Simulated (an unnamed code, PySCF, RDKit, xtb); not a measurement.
# CH7N2Sc: which of the isomers drawn lies lowest?, part 2 of 2

A sample of isomers of CH7N2Sc is drawn. Aim: find which of them has the lowest free energy at 298.15 K, then its properties. The sample is small against all isomers, and the most stable one of this formula need not be in it. One structure proposed beforehand is put among the starts (marked given), to see whether the search confirms or beats it.

xtb, the unnamed code and PySCF; isolated molecules. The steps go on from the part before.

**11. c436 at CCSD(T)/def2-SVP**

input.yaml

```yaml
crystal:
  periodic: [false, false, false]
  atoms:
    - {symbol: C, position_ang: [0.834894, -0.684732, -1.475666]}
    - {symbol: N, position_ang: [0.583694, -1.078921, 1.915340]}
    - {symbol: N, position_ang: [-1.197737, 1.285740, -0.181759]}
    - {symbol: Sc, position_ang: [-0.240576, -0.802053, 0.123122]}
    - {symbol: H, position_ang: [-0.337664, 1.376724, -0.761127]}
    - {symbol: H, position_ang: [-1.163698, 1.962210, 0.579688]}
    - {symbol: H, position_ang: [-1.987467, 1.520609, -0.779872]}
    - {symbol: H, position_ang: [1.568918, -1.345961, 1.944590]}
    - {symbol: H, position_ang: [0.289941, -0.955495, 2.881542]}
    - {symbol: H, position_ang: [-0.081427, -0.590273, -2.133858]}
    - {symbol: H, position_ang: [1.731111, -0.687838, -2.111999]}
basis:
  gaussian: {orbitals: def2-SVP}
correlation: {method: ccsd_t, frozen_orbitals: {C: 1, Sc: 5, H: 0, "N": 1}}
```

Command:

```console
$ dft run input.yaml --threads 2 --pin off --max-ram 5220MiB --events-out events.jsonl --progress --plain --runs-dir runs
```

The log of the run (excerpt; [...] marks lines left out):

```text
Warning: RAYON_NUM_THREADS=2 ignored (pool sized by the plan → 2); use --threads N
Functional definition: HF
  name "HF"
[...]
1147 factors; integrals over basis functions are off by at most 1.2e-3 eV
[...]
mean field -24771.81032571 eV, -910.3472385336 hartree, gradient 4.0e-6 eV, S^2 0.000000; 0 other end points of the search recorded, 0 dependent functions left out
8 core orbitals not correlated: weight in the atoms' cores, before any rotation towards them, 1.000 or more for the frozen orbitals, at most 0.000 for the correlated occupied ones
reference -24771.81032571 eV, -910.3472385336 hartree; 16, 16 occupied and 84, 84 virtual orbitals, 1147 factors
second order -20.00686928 eV of doubles, -0.00000000 eV of singles
cycle   1  -20.57835802 eV  change   -5.7e-1 eV  update   1.3e-1
[...]
cycle  12  -21.23129442 eV  change   -3.1e-5 eV  update   2.3e-5
perturbative correction -0.72364688 eV, -0.0265935324 hartree
Total energy: -24793.76526701 eV, -911.1540677448 hartree
```

Run time: 14 s. Hardware: 2 threads of Arm Neoverse V1, shared host.

**12. Free energies and the winner**

Energies in kcal/mol from c589c; G adds the thermal terms to the CCSD(T)/def2-SVP + MP2/def2-TZVPP - MP2/def2-SVP energy.

| label | SMILES | spin | PBE0-D4/def2-SVP | HF/def2-SVP | MP2/def2-SVP | CCSD(T)/def2-SVP + MP2/def2-TZVPP - MP2/def2-SVP | G | share at equilibrium | T1 |
| --- | --- | --- | --- | --- | --- | --- | --- | --- | --- |
| c589c | [CH3][Sc]([NH2])[NH2] | singlet | 0.0 | 0.0 | 0.0 | 0.0 | 0.0 | 100.0 % | 0.013 |
| c436 | [NH2][Sc]1([NH3])[H][CH]1 ‡ | singlet | 54.2 | 68.5 | 55.4 | 53.8 | 55.8 | < 0.1 % | 0.016 |
| c589ct | [CH3][Sc]([NH2])[NH2] ‡ | triplet | 66.0 | 60.5 | 74.0 | 71.0 | 70.7 | < 0.1 % | 0.028 |

‡ marks the bonded skeleton alone, with all bonds drawn single: no Lewis structure was assigned that passes a check against the bond lengths.

Lowest found: c589c, `[CH3][Sc]([NH2])[NH2]`, a singlet of point group C1. Bond lengths: C1–Sc4 2.211 Å, N2–Sc4 1.968 Å, N3–Sc4 1.968 Å, C1–H5 1.107 Å, C1–H6 1.108 Å, C1–H7 1.106 Å, N2–H8 1.020 Å, N2–H9 1.019 Å, N3–H10 1.019 Å, N3–H11 1.020 Å. Some angles: C1–Sc4–N2 119.8°, C1–Sc4–N3 119.4°, N2–Sc4–N3 120.8°, Sc4–C1–H5 112.4°, Sc4–C1–H6 111.6°, Sc4–C1–H7 113.2°, Sc4–N2–H8 125.1°, Sc4–N2–H9 128.0°, Sc4–N3–H10 128.1°, Sc4–N3–H11 125.1°.

```xyz
11

C    -0.8973   -1.8871   -1.2028
N     0.4624   -2.5514    2.0824
N     0.6916    0.6300    0.8411
Sc    0.1314   -1.2468    0.6463
H    -0.4244   -1.4736   -2.1143
H    -1.9504   -1.5441   -1.2232
H    -0.9249   -2.9860   -1.3280
H     0.2020   -3.5367    2.0504
H     0.9142   -2.3939    2.9816
H     1.1632    1.0659    1.6317
H     0.5546    1.3578    0.1403
```

**13. Density, orbitals and dipole (PBE0/def2-TZVPD)**

input.yaml

```yaml
crystal:
  periodic: [false, false, false]
  atoms:
    - {symbol: C, position_ang: [-0.897260, -1.887127, -1.202834]}
    - {symbol: "N", position_ang: [0.462427, -2.551433, 2.082447]}
    - {symbol: N, position_ang: [0.691638, 0.629990, 0.841134]}
    - {symbol: Sc, position_ang: [0.131433, -1.246838, 0.646348]}
    - {symbol: H, position_ang: [-0.424417, -1.473558, -2.114348]}
    - {symbol: H, position_ang: [-1.950411, -1.544110, -1.223197]}
    - {symbol: H, position_ang: [-0.924864, -2.985966, -1.328002]}
    - {symbol: H, position_ang: [0.202005, -3.536655, 2.050427]}
    - {symbol: H, position_ang: [0.914189, -2.393870, 2.981600]}
    - {symbol: H, position_ang: [1.163232, 1.065855, 1.631705]}
    - {symbol: H, position_ang: [0.554582, 1.357804, 0.140345]}
basis:
  gaussian: {orbitals: def2-TZVPD}
hamiltonian: {xc: pbe0}
output: {forces: true, orbitals: {seedname: orbitals}}
```

Command:

```console
$ dft run input.yaml --threads 2 --pin off --max-ram 5220MiB --events-out events.jsonl --progress --plain --runs-dir runs
```

The log of the run (excerpt; [...] marks lines left out):

```text
Warning: RAYON_NUM_THREADS=2 ignored (pool sized by the plan → 2); use --threads N
[... 2 set-up lines as earlier in the session ...]
[...]
1449 factors; their error is unknown
[...]
mean field -24824.52539756 eV, -912.2844816928 hartree, gradient 3.8e-5 eV, S^2 0.000000; 0 other end points of the search recorded, 0 dependent functions left out
[...]
reference -24824.52545338 eV, -912.2844837440 hartree; 24, 24 occupied and 198, 198 virtual orbitals, 1449 factors
Total energy: -24824.52545338 eV, -912.2844837440 hartree
Atom 0 at    -0.897260    -1.887127    -1.202834 Å, force    -0.130745    -0.076289    -0.229396 eV/Å
Atom 1 at     0.462427    -2.551433     2.082447 Å, force     0.106298    -0.425601     0.463433 eV/Å
Atom 2 at     0.691638     0.629990     0.841134 Å, force     0.180706     0.608390     0.059524 eV/Å
Atom 3 at     0.131433    -1.246838     0.646348 Å, force    -0.174665    -0.110730    -0.319047 eV/Å
Atom 4 at    -0.424417    -1.473558    -2.114348 Å, force    -0.117161    -0.104189     0.209647 eV/Å
Atom 5 at    -1.950411    -1.544110    -1.223197 Å, force     0.244426    -0.085112    -0.003004 eV/Å
Atom 6 at    -0.924864    -2.985966    -1.328002 Å, force     0.002174     0.264342     0.019950 eV/Å
Atom 7 at     0.202005    -3.536655     2.050427 Å, force     0.066856     0.222780     0.025376 eV/Å
Atom 8 at     0.914189    -2.393870     2.981600 Å, force    -0.107615    -0.053321    -0.205916 eV/Å
Atom 9 at     1.163232     1.065855     1.631705 Å, force    -0.109866    -0.086957    -0.192538 eV/Å
Atom 10 at     0.554582     1.357804     0.140345 Å, force     0.039592    -0.153314     0.171972 eV/Å
Dipole moment:     0.142434     0.087661     0.249628 e Å
```

It took 8.4 s on 2 threads of Arm Neoverse V1, shared host; peak memory 0.59 GiB.

**14. Frequencies after a tight-binding relaxation (GFN2-xTB)**

start.xyz

```xyz
11
c589c
C     -0.897260    -1.887127    -1.202834
N      0.462427    -2.551433     2.082447
N      0.691638     0.629990     0.841134
Sc     0.131433    -1.246838     0.646348
H     -0.424417    -1.473558    -2.114348
H     -1.950411    -1.544110    -1.223197
H     -0.924864    -2.985966    -1.328002
H      0.202005    -3.536655     2.050427
H      0.914189    -2.393870     2.981600
H      1.163232     1.065855     1.631705
H      0.554582     1.357804     0.140345
```

Command:

```console
$ xtb start.xyz --gfn 2 --ohess tight
```

The log of the run (excerpt; [...] marks lines left out):

```text
* xtb version 6.7.1
[...]
          :  # basis functions                  29          :
[...]
          :  # electrons                        24          :
[...]
          :  Hamiltonian                  GFN2-xTB          :
[...]
          :  net charge                          0          :
          :  unpaired electrons                  0          :
[...]
   *** convergence criteria satisfied after 41 iterations ***
[...]
   *** GEOMETRY OPTIMIZATION CONVERGED AFTER 13 ITERATIONS ***
[...]
   *** convergence criteria satisfied after 3 iterations ***
[...]
         ::                     SUMMARY                     ::
         :::::::::::::::::::::::::::::::::::::::::::::::::::::
         :: total energy             -12.506944328577 Eh    ::
         :: gradient norm              0.000068213314 Eh/a0 ::
         :: HOMO-LUMO gap              1.166443489027 eV    ::
         ::.................................................::
         :: SCC energy               -12.638778988580 Eh    ::
         :: -> isotropic ES            0.088688765244 Eh    ::
         :: -> anisotropic ES          0.005171139422 Eh    ::
         :: -> anisotropic XC         -0.004656970664 Eh    ::
         :: -> dispersion             -0.004413817416 Eh    ::
         :: repulsion energy           0.131834660003 Eh    ::
         :: add. restraining           0.000000000000 Eh    ::
         :: total charge              -0.000000000128 e     ::
         :::::::::::::::::::::::::::::::::::::::::::::::::::::
[...]
        12        2.0000           -0.3208617              -8.7311 (HOMO)
        13                         -0.2779958              -7.5646 (LUMO)
[...]
molecular dipole:
                 x           y           z       tot (Debye)
 q only:       -0.101      -0.064      -0.177
   full:        0.058       0.037       0.114       0.339
molecular quadrupole (traceless):
[...]
          | TOTAL ENERGY              -12.506944328577 Eh   |
          | TOTAL ENTHALPY            -12.418879243052 Eh   |
          | TOTAL FREE ENERGY         -12.463407996448 Eh   |
          | GRADIENT NORM               0.000068233325 Eh/α |
[...]
```

**15. Electronic excitations (TD-PBE0/def2-SVPD)**

An in-house driver calls PySCF's response routines at TD-PBE0/def2-SVPD; it has no typed input.

The log of the run:

```text
coarse grid: 40168 points
cycle   1  E = -911.1865207479  dE =  5.458e-01  |g| = 1.783e+00  |ddm| = 4.242e+00
cycle   2  E = -911.0954728996  dE =  9.105e-02  |g| = 1.776e+00  |ddm| = 5.516e+00
cycle   3  E = -912.0148219860  dE = -9.193e-01  |g| = 2.185e-01  |ddm| = 4.049e+00
cycle   4  E = -912.0175648414  dE = -2.743e-03  |g| = 2.022e-01  |ddm| = 6.300e-01
cycle   5  E = -912.0283490523  dE = -1.078e-02  |g| = 2.810e-02  |ddm| = 2.180e-01
cycle   6  E = -912.0285279064  dE = -1.789e-04  |g| = 7.492e-03  |ddm| = 2.788e-02
cycle   7  E = -912.0285385903  dE = -1.068e-05  |g| = 3.964e-03  |ddm| = 8.754e-03
cycle   8  E = -912.0285425092  dE = -3.919e-06  |g| = 2.154e-04  |ddm| = 4.503e-03
final grid: 83840 points
cycle   9  E = -912.0285526218  dE = -1.740e-08  |g| = 3.298e-04  |ddm| = 2.811e-03
cycle  10  E = -912.0285525560  dE =  6.581e-08  |g| = 6.137e-04  |ddm| = 8.724e-04
cycle  11  E = -912.0285526504  dE = -9.443e-08  |g| = 1.754e-05  |ddm| = 5.698e-04
cycle  12  E = -912.0285526505  dE = -9.732e-11  |g| = 9.031e-06  |ddm| = 3.411e-05
converged SCF energy = -912.0285526505

Static polarisability (au): isotropic 69.537, principal 54.989 75.634 77.990

Singlet excitations
state   eV       nm        f      main configurations
  1   3.8035    326.0   0.00005   H->L 0.96
  2   4.2969    288.5   0.05366   H-1->L 0.96
  3   4.3244    286.7   0.00001   H-2->L 0.97
  4   4.5812    270.6   0.01614   H->L+1 0.97
  5   5.2763    235.0   0.00412   H-1->L+1 0.80, H-2->L+1 0.09
  6   5.2832    234.7   0.00037   H->L+3 0.70, H->L+4 0.10, H->L+5 0.10
  7   5.3095    233.5   0.01039   H-2->L+1 0.75
  8   5.4740    226.5   0.01474   H->L+7 0.36, H->L+5 0.27, H->L+3 0.11

Triplet excitations (Tamm-Dancoff, eV): 3.6100 4.0868 4.1422
```

The roots found:

| excited state | energy (eV) | strength |
| --- | --- | --- |
| 1 | 3.804 | 0.0001 |
| 2 | 4.297 | 0.0537 |
| 3 | 4.324 | 0.0000 |
| 4 | 4.581 | 0.0161 |
| 5 | 5.276 | 0.0041 |
| 6 | 5.283 | 0.0004 |
| 7 | 5.309 | 0.0104 |
| 8 | 5.474 | 0.0147 |

**16. NMR shieldings (GIAO PBE0/pcSseg-1)**

An in-house driver calls PySCF's response routines at GIAO PBE0/pcSseg-1; it has no typed input.

The log of the run:

```text
coarse grid: 40168 points
cycle   1  E = -911.3374481751  dE =  4.884e-01  |g| = 1.890e+00  |ddm| = 3.409e+00
cycle   2  E = -911.3478204289  dE = -1.037e-02  |g| = 1.848e+00  |ddm| = 3.682e+00
cycle   3  E = -912.1042859972  dE = -7.565e-01  |g| = 2.050e-01  |ddm| = 2.555e+00
cycle   4  E = -912.1092204505  dE = -4.934e-03  |g| = 1.448e-01  |ddm| = 3.099e-01
cycle   5  E = -912.1137595735  dE = -4.539e-03  |g| = 3.986e-02  |ddm| = 1.238e-01
cycle   6  E = -912.1141102403  dE = -3.507e-04  |g| = 1.012e-02  |ddm| = 2.880e-02
cycle   7  E = -912.1141323928  dE = -2.215e-05  |g| = 1.679e-03  |ddm| = 7.544e-03
cycle   8  E = -912.1141332213  dE = -8.285e-07  |g| = 5.482e-04  |ddm| = 1.880e-03
final grid: 83840 points
cycle   9  E = -912.1141604845  dE =  1.218e-07  |g| = 9.655e-04  |ddm| = 1.330e-03
cycle  10  E = -912.1141598737  dE =  6.108e-07  |g| = 1.897e-03  |ddm| = 2.037e-03
cycle  11  E = -912.1141607158  dE = -8.421e-07  |g| = 6.285e-05  |ddm| = 1.301e-03
cycle  12  E = -912.1141607168  dE = -9.156e-10  |g| = 1.961e-05  |ddm| = 6.601e-05
converged SCF energy = -912.1141607168

GIAO shielding tensors (ppm)
atom      isotropic    diamagn.    paramagn.     s11        s22        s33       span
  0 C      160.969     253.286     -92.317    139.271    149.379    194.256     54.985
  1 N      112.162     320.252    -208.090   -106.031    174.403    268.113    374.145
  2 N      112.785     319.969    -207.184   -104.291    174.213    268.433    372.724
  3 Sc      94.811    1509.917   -1415.106   -574.426    340.033    518.825   1093.250
  4 H       31.151      30.710       0.441     28.541     30.620     34.293      5.752
  5 H       31.210      30.292       0.918     28.329     30.595     34.704      6.375
  6 H       31.070      29.695       1.376     28.697     30.461     34.053      5.356
  7 H       27.332      30.150      -2.818     23.746     28.303     29.946      6.200
  8 H       27.370      30.543      -3.173     23.580     27.683     30.847      7.267
  9 H       27.401      31.281      -3.880     23.643     27.704     30.856      7.213
 10 H       27.362      32.118      -4.756     23.768     28.376     29.941      6.173
```

Isotropic shieldings (absolute, not shifts):

| atoms | shielding (ppm) |
| --- | --- |
| C1 | 161.0 |
| N2 | 112.2 |
| N3 | 112.8 |
| Sc4 | 94.8 |
| H5 | 31.15 |
| H6 | 31.21 |
| H7 | 31.07 |
| H8 | 27.33 |
| H9 | 27.37 |
| H10 | 27.40 |
| H11 | 27.36 |

**17. The cation at the same geometry (PBE0/def2-TZVPD)**

Edit input.yaml of step 13 so:

```diff
@@ -1 +1,4 @@
+basis:
+  gaussian:
+    orbitals: def2-TZVPD
 crystal:
@@ -14,5 +17,7 @@
     - {symbol: H, position_ang: [0.554582, 1.357804, 0.140345]}
-basis:
-  gaussian: {orbitals: def2-TZVPD}
-hamiltonian: {xc: pbe0}
-output: {forces: true, orbitals: {seedname: orbitals}}
+magnetization:
+  spin_polarized: true
+  initial_magnetization: 1
+hamiltonian:
+  xc: pbe0
+total_charge: 1
```

Command:

```console
$ dft run input.yaml --threads 2 --pin off --max-ram 5220MiB --events-out events.jsonl --progress --plain --runs-dir runs
```

The log of the run:

```text
Warning: RAYON_NUM_THREADS=2 ignored (pool sized by the plan → 2); use --threads N
[... 2 set-up lines as earlier in the session ...]
  parameter a = 0.25
  parameter kappa = 0.804
  parameter beta = 0.06672455060314922
  exchange = (1 - a)*pbe_x(kappa = kappa, mu = beta*pi^2/3) + a*exact_x
  correlation = pbe_c(beta = beta)
1449 factors; their error is unknown
mean field evaluation 1: about -24786.7842 eV, gradient 8.7e1 eV
mean field evaluation 2: about -24576.5233 eV, gradient 2.3e2 eV
mean field evaluation 4: about -24809.8361 eV, gradient 3.3e1 eV
mean field evaluation 8: about -24815.8128 eV, gradient 1.4e0 eV
mean field evaluation 16: about -24815.9066 eV, gradient 3.7e-3 eV
mean field evaluation 32: about -24815.4785 eV, gradient 5.2e0 eV
mean field -24815.90664492 eV, -911.9677483752 hartree, gradient 2.3e-5 eV, S^2 0.772838; 4 other end points of the search recorded, 0 dependent functions left out
reference -24815.90669138 eV, -911.9677500826 hartree; 24, 23 occupied and 198, 199 virtual orbitals, 1449 factors
Total energy: -24815.90669138 eV, -911.9677500826 hartree
```

It took 23 s on 2 threads of Arm Neoverse V1, shared host; peak memory 0.74 GiB.

Difference from the parent: 8.62 eV.

**18. The anion at the same geometry (PBE0/def2-TZVPD)**

input.yaml

```yaml
crystal:
  periodic: [false, false, false]
  atoms:
    - symbol: C
      position_ang: [-0.897260, -1.887127, -1.202834]
    - symbol: N
      position_ang: [0.462427, -2.551433, 2.082447]
    - symbol: "N"
      position_ang: [0.691638, 0.629990, 0.841134]
    - symbol: Sc
      position_ang: [0.131433, -1.246838, 0.646348]
    - symbol: H
      position_ang: [-0.424417, -1.473558, -2.114348]
    - symbol: H
      position_ang: [-1.950411, -1.544110, -1.223197]
    - symbol: H
      position_ang: [-0.924864, -2.985966, -1.328002]
    - symbol: H
      position_ang: [0.202005, -3.536655, 2.050427]
    - symbol: H
      position_ang: [0.914189, -2.393870, 2.981600]
    - symbol: H
      position_ang: [1.163232, 1.065855, 1.631705]
    - symbol: H
      position_ang: [0.554582, 1.357804, 0.140345]
basis:
  gaussian: {orbitals: def2-TZVPD}
total_charge: -1
magnetization: {spin_polarized: true, initial_magnetization: 1}
hamiltonian: {xc: pbe0}
scf: {lower_state_search: "off"}
```

Command:

```console
$ dft run input.yaml --threads 2 --pin off --max-ram 5220MiB --events-out events.jsonl --progress --plain --runs-dir runs
```

The log of the run (excerpt; [...] marks lines left out):

```text
Warning: RAYON_NUM_THREADS=2 ignored (pool sized by the plan → 2); use --threads N
[... 2 set-up lines as earlier in the session ...]
[...]
1449 factors; their error is unknown
[...]
mean field -24824.47167156 eV, -912.2825072984 hartree, gradient 2.1e-6 eV, S^2 0.752337; 0 other end points of the search recorded, 0 dependent functions left out
reference -24824.47172251 eV, -912.2825091711 hartree; 25, 24 occupied and 197, 198 virtual orbitals, 1449 factors
Total energy: -24824.47172251 eV, -912.2825091711 hartree
Checks for a lower state left out: stability, starts, cluster_reference, orbital_swaps, neighbouring_geometries, increment
```

Run time: 8.7 s. Hardware: 2 threads of Arm Neoverse V1, shared host; peak memory 0.66 GiB.

Parent less the species with the added electron: -0.05 eV. The extra electron isn't bound at this geometry, so the number measures the basis, not the molecule.

**19. The triplet at the same geometry (PBE0/def2-TZVPD)**

input.yaml

```yaml
crystal:
  periodic: [false, false, false]
  atoms:
    - {symbol: C, position_ang: [-0.897260, -1.887127, -1.202834]}
    - {symbol: "N", position_ang: [0.462427, -2.551433, 2.082447]}
    - {symbol: "N", position_ang: [0.691638, 0.629990, 0.841134]}
    - {symbol: Sc, position_ang: [0.131433, -1.246838, 0.646348]}
    - {symbol: H, position_ang: [-0.424417, -1.473558, -2.114348]}
    - {symbol: H, position_ang: [-1.950411, -1.544110, -1.223197]}
    - {symbol: H, position_ang: [-0.924864, -2.985966, -1.328002]}
    - {symbol: H, position_ang: [0.202005, -3.536655, 2.050427]}
    - {symbol: H, position_ang: [0.914189, -2.393870, 2.981600]}
    - {symbol: H, position_ang: [1.163232, 1.065855, 1.631705]}
    - {symbol: H, position_ang: [0.554582, 1.357804, 0.140345]}
basis:
  gaussian: {orbitals: def2-TZVPD}
magnetization: {spin_polarized: true, initial_magnetization: 2}
hamiltonian: {xc: {name: PBE0}}
```

Command:

```console
$ dft run input.yaml --threads 2 --pin off --max-ram 5220MiB --events-out events.jsonl --progress --plain --runs-dir runs
```

The log of the run (excerpt; [...] marks lines left out):

```text
Warning: RAYON_NUM_THREADS=2 ignored (pool sized by the plan → 2); use --threads N
[... 7 set-up lines as earlier in the session ...]
1449 factors; their error is unknown
mean field evaluation 1: about -24802.6677 eV, gradient 6.8e1 eV
mean field evaluation 2: about -24717.9750 eV, gradient 1.2e2 eV
mean field evaluation 4: about -24819.9727 eV, gradient 1.1e1 eV
mean field evaluation 8: about -24820.6931 eV, gradient 1.8e0 eV
mean field evaluation 16: about -24820.7810 eV, gradient 1.8e-4 eV
mean field evaluation 32: about -24820.2029 eV, gradient 7.4e0 eV
mean field evaluation 64: about -24820.7772 eV, gradient 2.3e-2 eV
mean field -24820.78097236 eV, -912.1468766045 hartree, gradient 2.4e-5 eV, S^2 2.007901; 8 other end points of the search recorded, 0 dependent functions left out
reference -24820.78103551 eV, -912.1468789255 hartree; 25, 23 occupied and 197, 199 virtual orbitals, 1449 factors
Total energy: -24820.78103551 eV, -912.1468789255 hartree
```

Run time: 73 s. Hardware: 2 threads of Arm Neoverse V1, shared host; peak memory 1.1 GiB.

It lies 3.74 eV above the singlet.

**20. Summary of results**

The summary covers parts 1 to 2.

| quantity | value |
| --- | --- |
| lowest structure found | [CH3][Sc]([NH2])[NH2], singlet, C1 |
| next finalist | [NH2][Sc]1([NH3])[H][CH]1 ‡, singlet, 55.8 kcal/mol higher in G |
| share at equilibrium, among the finalists | 100.0 % |
| funnel | 10 starts, 3 minima at GFN2-xTB, 5 screening runs, 3 relaxed, 3 ranked |
| harmonic wavenumbers, lowest and highest (PBE0-D4/def2-SVP) | 12 and 3636 cm⁻¹ |
| rotational constants, same geometry | 0.1588, 0.1451, 0.07691 cm⁻¹ |
| dipole moment (PBE0/def2-TZVPD) | 1.44 D |
| HOMO energy (PBE0/def2-TZVPD) | -6.64 eV |
| LUMO energy (PBE0/def2-TZVPD) | -1.25 eV |
| HOMO–LUMO gap (PBE0/def2-TZVPD) | 5.38 eV |
| lowest excitation (TD-PBE0/def2-SVPD) | 3.80 eV (f = 0.000) |
| lowest triplet excitation, same level, Tamm-Dancoff | 3.61 eV |
| vertical ionisation energy | 8.62 eV |
| vertical electron affinity | -0.05 eV (unbound: the value depends on the basis) |
| vertical triplet less singlet | +3.74 eV |

What this shows: The lowest structure found is `[CH3][Sc]([NH2])[NH2]`. The margin of 55.8 kcal/mol over the next finalist is beyond the usual error of the last level; it says nothing of structures that weren't ranked. PBE0-D4/def2-SVP, HF/def2-SVP and MP2/def2-SVP already put its bonding pattern lowest among the structures in one piece. The structure proposed beforehand is the winner. The search is not exhaustive (a finite list of starts, one conformer a finalist), so a lower isomer can't be ruled out. Only 1 drawn pattern was tried, so whole families of isomers are missing, and the result ranks this sample alone.

‡ marks the bonded skeleton alone, with all bonds drawn single: no Lewis structure was assigned that passes a check against the bond lengths.
